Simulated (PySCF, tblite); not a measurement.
# CBr4: fragmentation of the cation

What do calculations give for the fragmentation of the cation of CBr4 (`BrC(Br)(Br)Br`)?

Programs: tblite 0.8.0 and PySCF 2.14.0, with routines of our own; each step states its level. All values are computed. Atoms count from 0.

### 1 The system as given

5 atoms, charge 0, multiplicity 1; geometry from: start built from the parent or by distance geometry.

### 2 Optimising the geometry with GFN2-xTB

Job settings and geometry (Å):

```
{"job": {"kind": "relax", "xc": "GFN2-xTB", "basis": "xTB"}, "charge": 0, "multiplicity": 1}
Br     1.890500    -0.439900    -0.149500
C     -0.001200     0.021900    -0.047900
Br    -0.249000     1.878500    -0.374400
Br    -0.594300    -0.355600     1.756900
Br    -1.028700    -1.099300    -1.219400
```

Command:

```
$ OMP_NUM_THREADS=1 python redox_run.py task.json out
```

This one command runs all jobs of the session in turn.

The log of the run:

```text
step      E/eV     max force
  0    -501.44975    0.574
  1    -501.45927    0.434
  2    -501.47545    0.142
  3    -501.47676    0.153
  4    -501.47903    0.146
  5    -501.48058    0.094
  6    -501.48123    0.031
  7    -501.48131    0.022
  8    -501.48133    0.014
  9    -501.48136    0.014
 10    -501.48138    0.012
 11    -501.48140    0.012
 12    -501.48141    0.011
 13    -501.48142    0.009
```

The steps of the relaxation:

| step | energy from step 0 (eV) | largest force (eV/Å) |
| --- | --- | --- |
| 0 | 0.0000 | 0.5737 |
| 1 | -0.0095 | 0.4336 |
| 2 | -0.0257 | 0.1418 |
| 3 | -0.0270 | 0.1533 |
| 4 | -0.0293 | 0.1460 |
| 5 | -0.0308 | 0.0943 |
| 6 | -0.0315 | 0.0311 |
| 7 | -0.0316 | 0.0218 |
| 8 | -0.0316 | 0.0142 |
| 9 | -0.0316 | 0.0139 |
| 10 | -0.0316 | 0.0119 |
| 11 | -0.0317 | 0.0123 |
| 12 | -0.0317 | 0.0108 |
| 13 | -0.0317 | 0.0090 |

Close pairs (by a distance rule), those that changed most:

```csv
bond,before (Å),after (Å),change (Å)
C1–Br2,1.901,1.941,+0.040
C1–Br4,1.920,1.941,+0.021
Br0–C1,1.950,1.940,-0.010
C1–Br3,1.937,1.940,+0.003
```

The end geometry stands in the next job.

### 3 Harmonic vibrations with GFN2-xTB

Job settings and geometry (Å):

```
{"job": {"kind": "ir", "xc": "GFN2-xTB", "basis": "xTB"}, "charge": 0, "multiplicity": 1}
Br     1.886380    -0.439619    -0.165223
C      0.003630     0.000763    -0.006400
Br    -0.256538     1.881270    -0.410649
Br    -0.596376    -0.360861     1.802892
Br    -1.019853    -1.075848    -1.254990
```

The log of the run:

```text
mode    cm-1     km/mol
  1     110.6      0.00
  2     110.7      0.00
  3     147.8     22.42
  4     147.9     22.33
  5     147.9     22.42
  6     233.2      0.00
  7     543.4      4.34
  8     544.2      4.37
  9     544.7      4.34
ZPE 15.135  H(298)-E 36.763  G(298)-E -72.338 kJ/mol  S 365.93 J/(mol K)
```

Which atoms move in the most intense modes:

```csv
cm⁻¹,km/mol,atoms
148,22.4,"Br2 47 %, Br0 18 %, Br3 17 %, Br4 16 %"
148,22.4,"Br3 37 %, Br0 35 %, Br2 13 %, Br4 13 %"
148,22.3,"Br4 45 %, Br0 20 %, Br3 20 %, Br2 13 %"
543,4.3,C1 95 %
544,4.4,C1 95 %
545,4.3,C1 95 %
```

### 4 Optimising the geometry at PBE0-D3(BJ)/def2-SVP

Job settings and geometry (Å):

```
{"job": {"xc": "PBE0", "basis": "def2-SVP", "d3": "d3bj", "grid": 1, "kind": "geom"}, "charge": 0, "multiplicity": 1}
Br     1.886380    -0.439619    -0.165223
C      0.003630     0.000763    -0.006400
Br    -0.256538     1.881270    -0.410649
Br    -0.596376    -0.360861     1.802892
Br    -1.019853    -1.075848    -1.254990
```

The log of the run:

```text
step   0  E = -10332.19353935  max force = 0.002596
step   1  E = -10332.19360178  max force = 0.000867
step   2  E = -10332.19360857  max force = 0.000412
optimisation converged
```

Run time: 29 s. Hardware: 1 thread of Intel Xeon 6975P-C, shared host; peak memory 0.75 GiB.

The steps of the relaxation:

```csv
step,energy from step 0 (eV),largest force component (eV/Å)
0,0.0000,0.1335
1,-0.0017,0.0446
2,-0.0019,0.0212
```

Close pairs (by a distance rule), those that changed most:

| bond | before (Å) | after (Å) | change (Å) |
| --- | --- | --- | --- |
| C1–Br2 | 1.941 | 1.936 | -0.005 |
| C1–Br4 | 1.941 | 1.935 | -0.005 |
| Br0–C1 | 1.940 | 1.935 | -0.005 |
| C1–Br3 | 1.940 | 1.936 | -0.004 |

Final coordinates:

| atom | x (Å) | y (Å) | z (Å) |
| --- | --- | --- | --- |
| Br0 | 1.3143 | 1.3398 | 0.4765 |
| C1 | 0.0034 | 0.0013 | -0.0076 |
| Br2 | -1.2270 | -0.2567 | 1.4642 |
| Br3 | 0.9013 | -1.6687 | -0.3979 |
| Br4 | -0.9743 | 0.5899 | -1.5705 |

```
                         at the end point                value
  point group (found at 0.08 Å tolerance)                   Td
rotational constants (GHz, main isotopes)  0.641, 0.641, 0.641
                        dipole moment (D)                 0.00
```

### 5 Relaxing the molecule with GFN2-xTB

This step treats CBr4+ (doublet), labelled `BrC(Br)(Br)[Br+]` (the label fixes atoms and charge, not where charge and spin sit).

Job settings and geometry (Å):

```
{"job": {"kind": "relax", "xc": "GFN2-xTB", "basis": "xTB"}, "charge": 1, "multiplicity": 2}
Br     1.330500     1.333700     0.471200
C     -0.007300     0.010000    -0.030600
Br    -1.209600    -0.264300     1.467400
Br     0.898800    -1.654000    -0.418500
Br    -0.977500     0.586000    -1.559200
```

The log of the run:

```text
step      E/eV     max force
  0    -486.11551    0.507
  1    -486.12258    0.373
  2    -486.13286    0.056
  3    -486.13307    0.028
  4    -486.13312    0.031
  5    -486.13323    0.032
  6    -486.13331    0.022
  7    -486.13335    0.010
  8    -486.13336    0.006
```

Along the way:

```csv
step,energy from step 0 (eV),largest force (eV/Å)
0,0.0000,0.5073
1,-0.0071,0.3726
2,-0.0174,0.0563
3,-0.0176,0.0276
4,-0.0176,0.0307
5,-0.0177,0.0324
6,-0.0178,0.0222
7,-0.0178,0.0103
8,-0.0179,0.0064
```

Close pairs (by a distance rule), those that changed most:

| bond | before (Å) | after (Å) | change (Å) |
| --- | --- | --- | --- |
| C1–Br4 | 1.900 | 1.950 | +0.050 |
| C1–Br3 | 1.934 | 1.951 | +0.017 |
| C1–Br2 | 1.940 | 1.952 | +0.011 |
| Br0–C1 | 1.948 | 1.951 | +0.003 |

The end geometry stands in the next job.

### 6 Vibrational analysis with GFN2-xTB

Job settings and geometry (Å):

```
{"job": {"kind": "ir", "xc": "GFN2-xTB", "basis": "xTB"}, "charge": 1, "multiplicity": 2}
Br     1.333014     1.349001     0.470337
C      0.007026     0.002289    -0.014295
Br    -1.222618    -0.262929     1.477776
Br     0.909222    -1.678688    -0.424838
Br    -0.991743     0.601623    -1.578700
```

The log of the run:

```text
mode    cm-1     km/mol
  1      82.1      0.00
  2      82.7      0.00
  3     133.7     14.24
  4     133.7     14.08
  5     133.7     13.84
  6     219.2      0.00
  7     462.4     73.34
  8     463.4     71.73
  9     464.3     72.72
ZPE 13.010  H(298)-E 35.642  G(298)-E -77.284 kJ/mol  S 378.76 J/(mol K)
```

Which atoms move in the most intense modes:

| cm⁻¹ | km/mol | atoms |
| --- | --- | --- |
| 134 | 14.2 | Br2 38 %, Br0 27 %, Br4 19 %, Br3 14 % |
| 134 | 14.1 | Br3 44 %, Br2 22 %, Br0 19 %, Br4 13 % |
| 134 | 13.8 | Br4 42 %, Br0 28 %, Br3 16 %, Br2 13 % |
| 462 | 73.3 | C1 95 % |
| 463 | 71.7 | C1 95 % |
| 464 | 72.7 | C1 94 % |

### 7 Optimising the geometry at PBE0-D3(BJ)/def2-SVP

This step treats CBr4+ (doublet), labelled `BrC(Br)(Br)[Br+]` (the label fixes atoms and charge, not where charge and spin sit).

Job settings and geometry (Å):

```
{"job": {"xc": "PBE0", "basis": "def2-SVP", "d3": "d3bj", "grid": 1, "kind": "geom"}, "charge": 1, "multiplicity": 2}
Br     1.333014     1.349001     0.470337
C      0.007026     0.002289    -0.014295
Br    -1.222618    -0.262929     1.477776
Br     0.909222    -1.678688    -0.424838
Br    -0.991743     0.601623    -1.578700
```

The log of the run:

```text
step   0  E = -10331.82112041  max force = 0.013436
step   1  E = -10331.82213481  max force = 0.014449
step   2  E = -10331.82325254  max force = 0.003953
step   3  E = -10331.82341012  max force = 0.001300
step   4  E = -10331.82341955  max force = 0.000378
optimisation converged
```

It took 95 s on 1 thread of Intel Xeon 6975P-C, shared host; peak memory 0.77 GiB.

Along the way:

| step | energy from step 0 (eV) | largest force component (eV/Å) |
| --- | --- | --- |
| 0 | 0.0000 | 0.6909 |
| 1 | -0.0276 | 0.7430 |
| 2 | -0.0580 | 0.2033 |
| 3 | -0.0623 | 0.0668 |
| 4 | -0.0626 | 0.0194 |

Distances of close pairs at the start and the end, largest changes first:

```csv
bond,before (Å),after (Å),change (Å)
C1–Br3,1.951,1.913,-0.038
C1–Br4,1.950,1.918,-0.032
Br0–C1,1.951,1.920,-0.031
C1–Br2,1.952,1.924,-0.027
```

Final coordinates:

```
Br    0.4545    1.3540    1.2706
C     0.0116    0.0100   -0.0267
Br   -0.0085   -1.6791    0.8953
Br    1.3107    0.0537   -1.4305
Br   -1.7332    0.2728   -0.7787
```

| at the end point | value |
| --- | --- |
| point group (found at 0.08 Å tolerance) | D2d |
| rotational constants (GHz, main isotopes) | 0.664, 0.664, 0.630 |
| ⟨S²⟩ | 0.752 |

### 8 Single point (CBr₄): wB97X-D3(BJ)/def2-TZVP

Geometry: PBE0-D3(BJ)/def2-SVP.

Job settings and geometry (Å):

```
{"job": {"kind": "sp", "xc": "wB97X", "basis": "def2-TZVP", "d3": "d3bj", "grid": 2}, "charge": 0, "multiplicity": 1}
Br     1.314276     1.339775     0.476455
C      0.003385     0.001304    -0.007562
Br    -1.227019    -0.256711     1.464168
Br     0.901274    -1.668654    -0.397877
Br    -0.974259     0.589877    -1.570534
```

The log of the run:

```text
coarse grid: 34512 points
cycle   1  E = -10334.1516076537  dE = -3.420e+00  |g| = 1.002e+00  |ddm| = 2.365e+00
cycle   2  E = -10333.8630162148  dE =  2.886e-01  |g| = 1.580e+00  |ddm| = 1.422e+00
cycle   3  E = -10334.3885983151  dE = -5.256e-01  |g| = 1.470e-01  |ddm| = 8.578e-01
cycle   4  E = -10334.3898387483  dE = -1.240e-03  |g| = 5.985e-02  |ddm| = 8.767e-02
cycle   5  E = -10334.3905562472  dE = -7.175e-04  |g| = 5.390e-03  |ddm| = 4.362e-02
cycle   6  E = -10334.3905870726  dE = -3.083e-05  |g| = 1.140e-03  |ddm| = 1.525e-02
cycle   7  E = -10334.3905882870  dE = -1.214e-06  |g| = 2.790e-04  |ddm| = 3.251e-03
final grid: 63504 points
cycle   8  E = -10334.3905780322  dE = -3.457e-08  |g| = 2.411e-04  |ddm| = 5.843e-04
cycle   9  E = -10334.3905780257  dE =  6.523e-09  |g| = 3.026e-04  |ddm| = 3.670e-04
cycle  10  E = -10334.3905780472  dE = -2.145e-08  |g| = 3.752e-05  |ddm| = 1.849e-04
cycle  11  E = -10334.3905780475  dE = -3.329e-10  |g| = 1.149e-05  |ddm| = 3.212e-05
converged SCF energy = -10334.3905780475
```

Run time: 14 s. Hardware: 1 thread of Intel Xeon 6975P-C, shared host; peak memory 0.82 GiB.

### 9 Single point (CBr₄+ (doublet)): wB97X-D3(BJ)/def2-TZVP

Geometry: PBE0-D3(BJ)/def2-SVP, that of another charge or spin state.

Job settings and geometry (Å):

```
{"job": {"kind": "sp", "xc": "wB97X", "basis": "def2-TZVP", "d3": "d3bj", "grid": 2}, "charge": 1, "multiplicity": 2}
Br     1.314276     1.339775     0.476455
C      0.003385     0.001304    -0.007562
Br    -1.227019    -0.256711     1.464168
Br     0.901274    -1.668654    -0.397877
Br    -0.974259     0.589877    -1.570534
```

The log of the run:

```text
final grid: 63504 points
cycle   1  E = -10333.9906076727  dE = -1.614e-02  |g| = 1.414e-01  |ddm| = 3.765e-01
cycle   2  E = -10333.9900972526  dE =  5.104e-04  |g| = 1.421e-01  |ddm| = 1.904e-01
cycle   3  E = -10333.9973888598  dE = -7.292e-03  |g| = 2.804e-02  |ddm| = 9.078e-02
cycle   4  E = -10333.9976907547  dE = -3.019e-04  |g| = 4.525e-03  |ddm| = 1.725e-02
cycle   5  E = -10333.9977166600  dE = -2.591e-05  |g| = 1.952e-03  |ddm| = 8.042e-03
cycle   6  E = -10333.9977289841  dE = -1.232e-05  |g| = 1.088e-03  |ddm| = 6.143e-03
cycle   7  E = -10333.9977372538  dE = -8.270e-06  |g| = 9.889e-04  |ddm| = 5.203e-03
cycle   8  E = -10333.9977441889  dE = -6.935e-06  |g| = 7.884e-04  |ddm| = 4.979e-03
cycle   9  E = -10333.9977574933  dE = -1.330e-05  |g| = 6.055e-04  |ddm| = 1.245e-02
cycle  10  E = -10333.9977647581  dE = -7.265e-06  |g| = 3.875e-04  |ddm| = 1.068e-02
cycle  11  E = -10333.9977683417  dE = -3.584e-06  |g| = 2.344e-04  |ddm| = 9.158e-03
cycle  12  E = -10333.9977690951  dE = -7.534e-07  |g| = 1.767e-04  |ddm| = 3.243e-03
cycle  13  E = -10333.9977694528  dE = -3.577e-07  |g| = 1.482e-04  |ddm| = 1.393e-03
cycle  14  E = -10333.9977697761  dE = -3.233e-07  |g| = 1.364e-04  |ddm| = 1.358e-03
cycle  15  E = -10333.9977700311  dE = -2.550e-07  |g| = 1.299e-04  |ddm| = 1.155e-03
cycle  16  E = -10333.9977702211  dE = -1.900e-07  |g| = 1.260e-04  |ddm| = 9.273e-04
cycle  17  E = -10333.9977706563  dE = -4.352e-07  |g| = 1.270e-04  |ddm| = 2.078e-03
cycle  18  E = -10333.9977708942  dE = -2.379e-07  |g| = 1.236e-04  |ddm| = 1.161e-03
cycle  19  E = -10333.9977714334  dE = -5.392e-07  |g| = 1.245e-04  |ddm| = 2.698e-03
cycle  20  E = -10333.9977726618  dE = -1.228e-06  |g| = 1.230e-04  |ddm| = 6.624e-03
cycle  21  E = -10333.9977738746  dE = -1.213e-06  |g| = 1.139e-04  |ddm| = 7.105e-03
cycle  22  E = -10333.9977758503  dE = -1.976e-06  |g| = 1.152e-04  |ddm| = 1.349e-02
cycle  23  E = -10333.9977766716  dE = -8.213e-07  |g| = 9.059e-05  |ddm| = 6.536e-03
cycle  24  E = -10333.9977777734  dE = -1.102e-06  |g| = 1.045e-04  |ddm| = 1.045e-02
cycle  25  E = -10333.9977783000  dE = -5.267e-07  |g| = 8.590e-05  |ddm| = 5.895e-03
cycle  26  E = -10333.9977787391  dE = -4.391e-07  |g| = 7.030e-05  |ddm| = 5.354e-03
cycle  27  E = -10333.9977792061  dE = -4.670e-07  |g| = 1.128e-04  |ddm| = 6.622e-03
cycle  28  E = -10333.9977796611  dE = -4.551e-07  |g| = 7.432e-05  |ddm| = 7.064e-03
cycle  29  E = -10333.9977798789  dE = -2.178e-07  |g| = 5.751e-05  |ddm| = 3.099e-03
cycle  30  E = -10333.9977800527  dE = -1.738e-07  |g| = 5.938e-05  |ddm| = 3.735e-03
cycle  31  E = -10333.9977801562  dE = -1.035e-07  |g| = 5.360e-05  |ddm| = 1.548e-03
cycle  32  E = -10333.9977801578  dE = -1.568e-09  |g| = 5.402e-05  |ddm| = 5.867e-04
converged SCF energy = -10333.9977801578
```

Wall time 61 s (1 thread of Intel Xeon 6975P-C, shared host); peak memory 0.84 GiB.

### 10 Single point (CBr4): wB97X-D3(BJ)/def2-TZVP

Geometry: PBE0-D3(BJ)/def2-SVP, that of another charge or spin state.

Job settings and geometry (Å):

```
{"job": {"kind": "sp", "xc": "wB97X", "basis": "def2-TZVP", "d3": "d3bj", "grid": 2}, "charge": 0, "multiplicity": 1}
Br     0.454469     1.353999     1.270618
C      0.011570     0.009992    -0.026688
Br    -0.008512    -1.679140     0.895314
Br     1.310680     0.053667    -1.430508
Br    -1.733199     0.272821    -0.778662
```

The log of the run:

```text
coarse grid: 34512 points
cycle   1  E = -10334.1581175777  dE = -3.342e+00  |g| = 9.948e-01  |ddm| = 2.382e+00
cycle   2  E = -10333.8918343523  dE =  2.663e-01  |g| = 1.539e+00  |ddm| = 1.399e+00
cycle   3  E = -10334.3881670188  dE = -4.963e-01  |g| = 1.438e-01  |ddm| = 8.409e-01
cycle   4  E = -10334.3893895497  dE = -1.223e-03  |g| = 5.799e-02  |ddm| = 8.660e-02
cycle   5  E = -10334.3900604512  dE = -6.709e-04  |g| = 5.179e-03  |ddm| = 4.282e-02
cycle   6  E = -10334.3900887186  dE = -2.827e-05  |g| = 1.156e-03  |ddm| = 1.460e-02
cycle   7  E = -10334.3900898806  dE = -1.162e-06  |g| = 3.099e-04  |ddm| = 3.135e-03
final grid: 63504 points
cycle   8  E = -10334.3900745778  dE = -3.739e-08  |g| = 2.637e-04  |ddm| = 5.928e-04
cycle   9  E = -10334.3900745708  dE =  6.992e-09  |g| = 3.262e-04  |ddm| = 3.953e-04
cycle  10  E = -10334.3900745952  dE = -2.441e-08  |g| = 4.068e-05  |ddm| = 1.997e-04
cycle  11  E = -10334.3900745957  dE = -4.184e-10  |g| = 1.273e-05  |ddm| = 3.563e-05
converged SCF energy = -10334.3900745957
```

Run time: 14 s. Hardware: 1 thread of Intel Xeon 6975P-C, shared host; peak memory 0.83 GiB.

### 11 Single point (CBr₄+ (doublet), BrC(Br)(Br)[Br+]): wB97X-D3(BJ)/def2-TZVP

Geometry: PBE0-D3(BJ)/def2-SVP.

Job settings and geometry (Å):

```
{"job": {"kind": "sp", "xc": "wB97X", "basis": "def2-TZVP", "d3": "d3bj", "grid": 2}, "charge": 1, "multiplicity": 2}
Br     0.454469     1.353999     1.270618
C      0.011570     0.009992    -0.026688
Br    -0.008512    -1.679140     0.895314
Br     1.310680     0.053667    -1.430508
Br    -1.733199     0.272821    -0.778662
```

The log of the run:

```text
final grid: 63504 points
cycle   1  E = -10333.9926387623  dE = -1.378e-02  |g| = 1.414e-01  |ddm| = 3.710e-01
cycle   2  E = -10333.9917984626  dE =  8.403e-04  |g| = 1.471e-01  |ddm| = 2.024e-01
cycle   3  E = -10333.9998809172  dE = -8.082e-03  |g| = 2.576e-02  |ddm| = 9.684e-02
cycle   4  E = -10334.0001288052  dE = -2.479e-04  |g| = 5.282e-03  |ddm| = 1.643e-02
cycle   5  E = -10334.0001805502  dE = -5.175e-05  |g| = 3.347e-03  |ddm| = 1.122e-02
cycle   6  E = -10334.0002174381  dE = -3.689e-05  |g| = 2.275e-03  |ddm| = 9.620e-03
cycle   7  E = -10334.0002679607  dE = -5.052e-05  |g| = 2.267e-03  |ddm| = 1.535e-02
cycle   8  E = -10334.0003236235  dE = -5.566e-05  |g| = 1.800e-03  |ddm| = 1.936e-02
cycle   9  E = -10334.0004116136  dE = -8.799e-05  |g| = 1.270e-03  |ddm| = 4.003e-02
cycle  10  E = -10334.0004427150  dE = -3.110e-05  |g| = 1.083e-03  |ddm| = 1.841e-02
cycle  11  E = -10334.0004733771  dE = -3.066e-05  |g| = 9.809e-04  |ddm| = 2.019e-02
cycle  12  E = -10334.0004876852  dE = -1.431e-05  |g| = 8.864e-04  |ddm| = 1.037e-02
cycle  13  E = -10334.0005096964  dE = -2.201e-05  |g| = 8.720e-04  |ddm| = 1.552e-02
cycle  14  E = -10334.0005457453  dE = -3.605e-05  |g| = 6.963e-04  |ddm| = 3.029e-02
cycle  15  E = -10334.0005719029  dE = -2.616e-05  |g| = 5.913e-04  |ddm| = 2.843e-02
cycle  16  E = -10334.0005740807  dE = -2.178e-06  |g| = 5.876e-04  |ddm| = 3.641e-03
cycle  17  E = -10334.0005976446  dE = -2.356e-05  |g| = 8.758e-04  |ddm| = 4.694e-02
cycle  18  E = -10334.0005985275  dE = -8.829e-07  |g| = 3.230e-04  |ddm| = 1.966e-03
cycle  19  E = -10334.0006014937  dE = -2.966e-06  |g| = 1.731e-04  |ddm| = 1.343e-02
cycle  20  E = -10334.0006023117  dE = -8.180e-07  |g| = 1.721e-04  |ddm| = 6.331e-03
cycle  21  E = -10334.0006026750  dE = -3.633e-07  |g| = 1.690e-04  |ddm| = 2.606e-03
cycle  22  E = -10334.0006029182  dE = -2.432e-07  |g| = 1.499e-04  |ddm| = 1.358e-03
cycle  23  E = -10334.0006031205  dE = -2.022e-07  |g| = 1.437e-04  |ddm| = 1.223e-03
cycle  24  E = -10334.0006034362  dE = -3.157e-07  |g| = 1.400e-04  |ddm| = 1.536e-03
cycle  25  E = -10334.0006044694  dE = -1.033e-06  |g| = 1.334e-04  |ddm| = 5.069e-03
cycle  26  E = -10334.0006055990  dE = -1.130e-06  |g| = 1.241e-04  |ddm| = 5.746e-03
cycle  27  E = -10334.0006071462  dE = -1.547e-06  |g| = 1.210e-04  |ddm| = 8.321e-03
cycle  28  E = -10334.0006083584  dE = -1.212e-06  |g| = 1.107e-04  |ddm| = 7.000e-03
cycle  29  E = -10334.0006093629  dE = -1.005e-06  |g| = 1.101e-04  |ddm| = 6.061e-03
cycle  30  E = -10334.0006120625  dE = -2.700e-06  |g| = 1.095e-04  |ddm| = 1.876e-02
cycle  31  E = -10334.0006140239  dE = -1.961e-06  |g| = 1.014e-04  |ddm| = 1.695e-02
cycle  32  E = -10334.0006152438  dE = -1.220e-06  |g| = 1.209e-04  |ddm| = 1.444e-02
cycle  33  E = -10334.0006155814  dE = -3.376e-07  |g| = 7.348e-05  |ddm| = 4.928e-03
cycle  34  E = -10334.0006161365  dE = -5.551e-07  |g| = 4.771e-05  |ddm| = 1.131e-02
cycle  35  E = -10334.0006163680  dE = -2.315e-07  |g| = 3.491e-05  |ddm| = 8.180e-03
cycle  36  E = -10334.0006164203  dE = -5.230e-08  |g| = 3.940e-05  |ddm| = 3.112e-03
cycle  37  E = -10334.0006164516  dE = -3.134e-08  |g| = 3.807e-05  |ddm| = 4.290e-03
cycle  38  E = -10334.0006164562  dE = -4.580e-09  |g| = 1.170e-05  |ddm| = 9.758e-04
converged SCF energy = -10334.0006164562
```

It took 71 s on 1 thread of Intel Xeon 6975P-C, shared host; peak memory 0.84 GiB.

### 12 Optimising the geometry with GFN2-xTB

This step treats CBr₃+, `BrC(Br)=[Br+]`.

Job settings and geometry (Å):

```
{"job": {"kind": "relax", "xc": "GFN2-xTB", "basis": "xTB"}, "charge": 1, "multiplicity": 1}
C      0.019600    -0.004800    -0.012800
Br    -1.237700    -0.248100     1.441200
Br     0.918700    -1.676300    -0.394700
Br    -0.976800     0.604500    -1.591100
```

The log of the run:

```text
step      E/eV     max force
  0    -374.57104    4.278
  1    -374.92962    3.644
  2    -375.62261    1.531
  3    -375.78381    1.161
  4    -375.87493    0.680
  5    -375.89255    0.231
  6    -375.89642    0.085
  7    -375.89719    0.012
  8    -375.89720    0.007
```

The steps of the relaxation:

| step | energy from step 0 (eV) | largest force (eV/Å) |
| --- | --- | --- |
| 0 | 0.0000 | 4.2781 |
| 1 | -0.3586 | 3.6438 |
| 2 | -1.0516 | 1.5315 |
| 3 | -1.2128 | 1.1607 |
| 4 | -1.3039 | 0.6797 |
| 5 | -1.3215 | 0.2307 |
| 6 | -1.3254 | 0.0854 |
| 7 | -1.3262 | 0.0117 |
| 8 | -1.3262 | 0.0071 |

Distances of close pairs at the start and the end, largest changes first:

```csv
bond,before (Å),after (Å),change (Å)
C0–Br3,1.963,1.821,-0.142
C0–Br1,1.938,1.821,-0.117
C0–Br2,1.936,1.821,-0.115
```

The final coordinates are the input of the step that follows.

### 13 Vibrational analysis with GFN2-xTB

Job settings and geometry (Å):

```
{"job": {"kind": "ir", "xc": "GFN2-xTB", "basis": "xTB"}, "charge": 1, "multiplicity": 1}
C     -0.318692    -0.331395    -0.139738
Br    -1.122728    -0.142575     1.482901
Br     1.015457    -1.551196    -0.357693
Br    -0.850187     0.700527    -1.542983
```

The log of the run:

```text
mode    cm-1     km/mol
  1     158.0     11.64
  2     158.2     11.65
  3     293.7      0.00
  4     357.5     14.44
  5     791.2     14.97
  6     791.9     14.92
ZPE 15.255  H(298)-E 30.952  G(298)-E -65.237 kJ/mol  S 322.62 J/(mol K)
```

Which atoms move in the most intense modes:

| cm⁻¹ | km/mol | atoms |
| --- | --- | --- |
| 158 | 11.6 | Br2 34 %, Br3 33 %, Br1 30 % |
| 158 | 11.7 | Br1 35 %, Br3 32 %, Br2 31 % |
| 358 | 14.4 | C0 95 % |
| 791 | 15.0 | C0 92 % |
| 792 | 14.9 | C0 92 % |

[end of part 1 of 2]
